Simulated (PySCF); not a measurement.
# C₄H₈O₃: a tour of settings, part 2 of 2

PySCF 2.14.0. Atoms count from 0. Earlier steps stand in the parts before.

## 5. Spin-spin couplings: BP86/aug-cc-pVDZ

The job: settings as JSON, then the geometry in Å.

```
{"job": {"kind": "j", "xc": "BP86", "basis": "aug-cc-pVDZ", "grid": 0, "scf": {"max_cycle": 53}}, "charge": 0, "multiplicity": 1}
C      2.090110    -0.521205     0.021833
C      0.642716    -0.163718    -0.252920
O     -0.190131    -1.141487     0.325199
C     -1.534268    -0.792934     0.185804
O     -1.813676     0.464714     0.731397
C     -0.979938     1.427080     0.151741
O      0.371204     1.106870     0.291302
H      2.304666    -1.498323    -0.398392
H      2.245620    -0.545704     1.095651
H      2.735851     0.229614    -0.421648
H      0.433951    -0.128154    -1.347639
H     -2.121576    -1.527941     0.737292
H     -1.810685    -0.797729    -0.891254
H     -1.228564     1.529182    -0.927049
H     -1.149694     2.367725     0.676769
```

With the program's defaults for keys left out, this is: BP86/aug-cc-pVDZ indirect spin-spin coupling, non-relativistic, gas phase.

Log:

```text
final grid: 12568 points
cycle   1  E = -382.7426830838  dE =  1.058e+00  |g| = 9.797e-01  |ddm| = 9.973e+00
cycle   2  E = -382.2486811815  dE =  4.940e-01  |g| = 1.868e+00  |ddm| = 3.956e+00
cycle   3  E = -382.9201209625  dE = -6.714e-01  |g| = 1.525e-01  |ddm| = 2.738e+00
cycle   4  E = -382.9244193257  dE = -4.298e-03  |g| = 6.267e-02  |ddm| = 4.049e-01
cycle   5  E = -382.9253031051  dE = -8.838e-04  |g| = 1.608e-02  |ddm| = 1.470e-01
cycle   6  E = -382.9253572976  dE = -5.419e-05  |g| = 6.451e-03  |ddm| = 3.764e-02
cycle   7  E = -382.9253644700  dE = -7.172e-06  |g| = 1.836e-03  |ddm| = 9.302e-03
cycle   8  E = -382.9253650999  dE = -6.299e-07  |g| = 3.733e-04  |ddm| = 2.807e-03
cycle   9  E = -382.9253651257  dE = -2.578e-08  |g| = 1.323e-04  |ddm| = 9.126e-04
cycle  10  E = -382.9253651298  dE = -4.085e-09  |g| = 2.429e-05  |ddm| = 3.002e-04
cycle  11  E = -382.9253651299  dE = -8.913e-11  |g| = 1.654e-05  |ddm| = 8.042e-05
converged SCF energy = -382.9253651299

Indirect spin-spin couplings (Hz)
  i      j    bonds     total        FC       PSO       DSO        SD
  0 C    1 C    1    102.405   103.089    -0.963     0.279         -
  0 C    2 O    2     -6.726    -6.925     0.220    -0.021         -
  0 C    3 C    3      4.348     4.380     0.057    -0.089         -
  0 C    5 C    3      4.356     4.388     0.057    -0.089         -
  0 C    6 O    2     -6.784    -6.984     0.220    -0.021         -
  0 C    7 H    1    136.454   134.794     0.898     0.762         -
  0 C    8 H    1    145.406   143.822     0.789     0.795         -
  0 C    9 H    1    136.378   134.721     0.896     0.762         -
  0 C   10 H    2     -0.992    -0.814    -0.104    -0.075         -
  0 C   12 H    4     -0.310    -0.235     0.215    -0.290         -
  0 C   13 H    4     -0.313    -0.238     0.215    -0.290         -
  1 C    2 O    1     18.650    17.539     1.298    -0.188         -
  1 C    3 C    2     -3.007    -2.835    -0.212     0.040         -
  1 C    4 O    3     -2.808    -2.871     0.065    -0.002         -
  1 C    5 C    2     -3.035    -2.861    -0.214     0.040         -
  1 C    6 O    1     18.720    17.608     1.300    -0.187         -
  1 C    7 H    2     -1.934    -1.884    -0.134     0.084         -
  1 C    8 H    2     -6.232    -6.175    -0.152     0.095         -
  1 C    9 H    2     -2.004    -1.954    -0.134     0.084         -
  1 C   10 H    1    149.037   148.147    -0.622     1.512         -
  1 C   11 H    3      5.792     5.999     0.332    -0.538         -
  1 C   12 H    3      1.541     1.527    -0.134     0.149         -
  1 C   13 H    3      1.565     1.550    -0.135     0.150         -
  1 C   14 H    3      5.796     6.002     0.332    -0.538         -
  2 O    3 C    1     18.228    17.189     1.209    -0.170         -
  2 O    5 C    3     -2.140    -2.200     0.060     0.001         -
  2 O    7 H    3     -1.101    -1.009    -0.008    -0.084         -
  2 O    8 H    3     -1.514    -1.457     0.028    -0.085         -
  2 O    9 H    3     -9.114    -9.315    -0.030     0.231         -
  2 O   10 H    2     -1.634    -1.694     0.062    -0.002         -
  2 O   11 H    2     -8.741    -8.756     0.007     0.008         -
  2 O   12 H    2     -1.424    -1.467     0.008     0.035         -
  2 O   13 H    4     -0.993    -0.960    -0.145     0.112         -
  3 C    4 O    1     18.298    17.284     1.179    -0.165         -
  3 C    5 C    2     -4.068    -3.882    -0.213     0.027         -
  3 C    6 O    3     -2.130    -2.191     0.060     0.001         -
  3 C    7 H    4      0.219     0.315     0.185    -0.281         -
  3 C    8 H    4     -0.265    -0.189     0.211    -0.287         -
  3 C    9 H    4      0.802     0.920     0.266    -0.384         -
  3 C   10 H    3      0.895     0.902    -0.151     0.144         -
  3 C   11 H    1    163.905   163.185    -0.505     1.224         -
  3 C   12 H    1    155.082   154.264    -0.488     1.307         -
  3 C   13 H    3      1.371     1.389    -0.115     0.098         -
  3 C   14 H    3      5.928     6.149     0.366    -0.587         -
  4 O    5 C    1     18.305    17.299     1.172    -0.165         -
  4 O   10 H    4     -0.954    -0.898    -0.161     0.105         -
  4 O   11 H    2     -8.392    -8.415     0.002     0.021         -
  4 O   12 H    2     -1.267    -1.316     0.001     0.048         -
  4 O   13 H    2     -1.294    -1.342     0.000     0.048         -
  4 O   14 H    2     -8.389    -8.412     0.002     0.021         -
  5 C    6 O    1     18.228    17.192     1.206    -0.170         -
  5 C    7 H    4      0.804     0.922     0.266    -0.384         -
  5 C    8 H    4     -0.264    -0.189     0.211    -0.287         -
  5 C    9 H    4      0.229     0.324     0.185    -0.280         -
  5 C   10 H    3      0.893     0.899    -0.151     0.144         -
  5 C   11 H    3      5.914     6.135     0.366    -0.587         -
  5 C   12 H    3      1.330     1.348    -0.115     0.097         -
  5 C   13 H    1    155.314   154.494    -0.488     1.309         -
  5 C   14 H    1    163.870   163.149    -0.504     1.225         -
  6 O    7 H    3     -9.112    -9.312    -0.030     0.231         -
  6 O    8 H    3     -1.474    -1.417     0.027    -0.085         -
  6 O    9 H    3     -1.122    -1.030    -0.007    -0.085         -
  6 O   10 H    2     -1.644    -1.704     0.062    -0.002         -
  6 O   12 H    4     -0.997    -0.964    -0.145     0.113         -
  6 O   13 H    2     -1.438    -1.482     0.009     0.035         -
  6 O   14 H    2     -8.731    -8.747     0.007     0.008         -
  7 H    8 H    2    -11.995   -11.536     1.983    -2.442         -
  7 H    9 H    2    -11.808   -11.300     2.113    -2.621         -
  7 H   10 H    3      1.759     1.756     0.087    -0.084         -
  7 H   11 H    5     -0.212     0.032     0.759    -1.003         -
  7 H   13 H    5     -0.395    -0.113     0.830    -1.112         -
  7 H   14 H    5     -0.314     0.094     1.162    -1.570         -
  8 H    9 H    2    -12.016   -11.555     1.983    -2.443         -
  8 H   10 H    3      6.817     7.682     1.781    -2.647         -
  8 H   11 H    5     -0.274    -0.040     0.719    -0.953         -
  8 H   12 H    5     -0.164     0.215     1.110    -1.489         -
  8 H   13 H    5     -0.161     0.218     1.110    -1.489         -
  8 H   14 H    5     -0.274    -0.040     0.720    -0.955         -
  9 H   10 H    3      1.773     1.773     0.091    -0.090         -
  9 H   11 H    5     -0.313     0.094     1.162    -1.570         -
  9 H   12 H    5     -0.396    -0.113     0.832    -1.114         -
  9 H   14 H    5     -0.211     0.033     0.758    -1.002         -
 10 H   11 H    4     -1.077    -0.545     1.304    -1.836         -
 10 H   12 H    4      0.249    -0.303    -1.565     2.116         -
 10 H   13 H    4      0.231    -0.321    -1.568     2.120         -
 10 H   14 H    4     -1.079    -0.548     1.304    -1.835         -
 11 H   12 H    2     -6.825    -6.338     1.336    -1.823         -
 11 H   13 H    4     -1.078    -0.527     1.368    -1.919         -
 12 H   13 H    4      0.248    -0.248    -1.435     1.931         -
 12 H   14 H    4     -1.077    -0.527     1.367    -1.918         -
 13 H   14 H    2     -6.848    -6.362     1.336    -1.822         -
```

Wall time 17 s (1 thread of Intel Xeon Platinum 8488C, shared host); peak memory 0.66 GiB.

A normal end doesn't make this result sound: grid level 0 is too coarse. Its HOMO lies at -6.58 eV, against -7.66 eV in step 4 (B97-2/pcSseg-0), a different level, so the two don't compare directly.

## 6. NMR shieldings: PBE0/6-31G-J

Same as in step 5 but for these lines:

```diff
@@ -1,2 +1,2 @@
-{"job": {"kind": "j", "xc": "BP86", "basis": "aug-cc-pVDZ", "grid": 0, "scf": {"max_cycle": 53}}, "charge": 0, "multiplicity": 1}
+{"job": {"kind": "nmr", "xc": "PBE0", "basis": "6-31G-J", "pop": false, "scf": {"aux": "sto-3g", "max_cycle": 56}}, "charge": 0, "multiplicity": 1}
 C      2.090110    -0.521205     0.021833
```

Level: GIAO PBE0/6-31G-J NMR shielding, non-relativistic, gas phase.

Log:

```text
final grid: 121432 points
cycle   1  E = -387.2101015767  dE =  7.195e-01  |g| = 7.311e-01  |ddm| = 3.755e+00
cycle   2  E = -387.2356744521  dE = -2.557e-02  |g| = 7.264e-01  |ddm| = 1.435e+00
cycle   3  E = -387.3385156700  dE = -1.028e-01  |g| = 8.318e-02  |ddm| = 6.953e-01
cycle   4  E = -387.3398288022  dE = -1.313e-03  |g| = 2.625e-02  |ddm| = 8.180e-02
cycle   5  E = -387.3400075834  dE = -1.788e-04  |g| = 5.722e-03  |ddm| = 4.266e-02
cycle   6  E = -387.3400133896  dE = -5.806e-06  |g| = 2.082e-03  |ddm| = 6.292e-03
cycle   7  E = -387.3400141830  dE = -7.934e-07  |g| = 4.948e-04  |ddm| = 2.317e-03
cycle   8  E = -387.3400142256  dE = -4.263e-08  |g| = 1.214e-04  |ddm| = 5.517e-04
cycle   9  E = -387.3400142290  dE = -3.342e-09  |g| = 1.482e-05  |ddm| = 1.139e-04
cycle  10  E = -387.3400142290  dE = -6.912e-11  |g| = 4.435e-06  |ddm| = 2.706e-05
converged SCF energy = -387.3400142290

GIAO shielding tensors (ppm)
atom      isotropic    diamagn.    paramagn.     s11        s22        s33       span
  0 C      170.875     247.404     -76.528    161.214    166.853    184.560     23.346
  1 C      130.807     247.780    -116.973    111.692    130.898    149.832     38.140
  2 O      252.145     403.219    -151.075    207.464    230.434    318.536    111.073
  3 C      133.426     244.329    -110.903    110.796    135.380    154.103     43.307
  4 O      256.139     401.956    -145.817    198.603    244.184    325.630    127.027
  5 C      133.431     244.363    -110.932    110.802    135.388    154.103     43.301
  6 O      252.134     403.207    -151.073    207.483    230.399    318.519    111.036
  7 H       36.637      33.979       2.657     33.076     34.795     42.039      8.963
  8 H       36.204      33.512       2.692     33.000     34.653     40.960      7.960
  9 H       36.638      33.981       2.657     33.076     34.797     42.041      8.965
 10 H       34.173      33.561       0.613     31.619     32.576     38.326      6.707
 11 H       33.305      34.088      -0.783     28.333     31.794     39.788     11.455
 12 H       33.761      32.132       1.628     28.835     32.883     39.564     10.729
 13 H       33.765      32.140       1.625     28.841     32.888     39.567     10.726
 14 H       33.305      34.093      -0.787     28.335     31.794     39.787     11.453
```

Wall time 6.3 s (1 thread of Intel Xeon Platinum 8488C, shared host); peak memory 0.48 GiB.

A normal end doesn't make this result sound: the fitting basis sto-3g is not made for Coulomb and exchange fitting here. Its shieldings differ from those of step 2 (BHandHLYP/6-31G*) by up to 28 ppm (C1).

## 7. What came out

This closing draws on all 2 parts.

```
                                                                  quantity                                            value
13C shifts against TMS (BHandHLYP/6-31G*, means over atoms taken as alike)                             93.4, 87.2, 21.9 ppm
 1H shifts against TMS (BHandHLYP/6-31G*, means over atoms taken as alike)                       5.31, 5.16, 5.08, 1.31 ppm
17O shifts against H2O (BHandHLYP/6-31G*, means over atoms taken as alike)                                   80.2, 63.9 ppm
potential on the surface of density 0.002 e/bohr³, 1st and 99th percentile                               -1.34 V and 0.87 V
                            largest coupling of the table (B97-2/pcSseg-0)  1J(C,H) C3–H11, 190.4 Hz (mean over like pairs)
                                             property runs in this session  5, of which 1 failed and 2 gave unsound results
```

In words: Single values in the summary come from the first sound run of each kind (BHandHLYP/6-31G*; B97-2/pcSseg-0), which need not be the best level. At BHandHLYP/6-31G*: The largest span, 119 ppm, is at O4, where the paramagnetic term is -131 ppm. Of the pairs tabulated at B97-2/pcSseg-0, C3–H11 (mean over like pairs) couples most strongly (190.4 Hz; Fermi contact 189.0 Hz). Couplings across rotatable bonds belong to this one conformer; where others are populated, the observed values are averages. Couplings from bases without tight functions are rough.
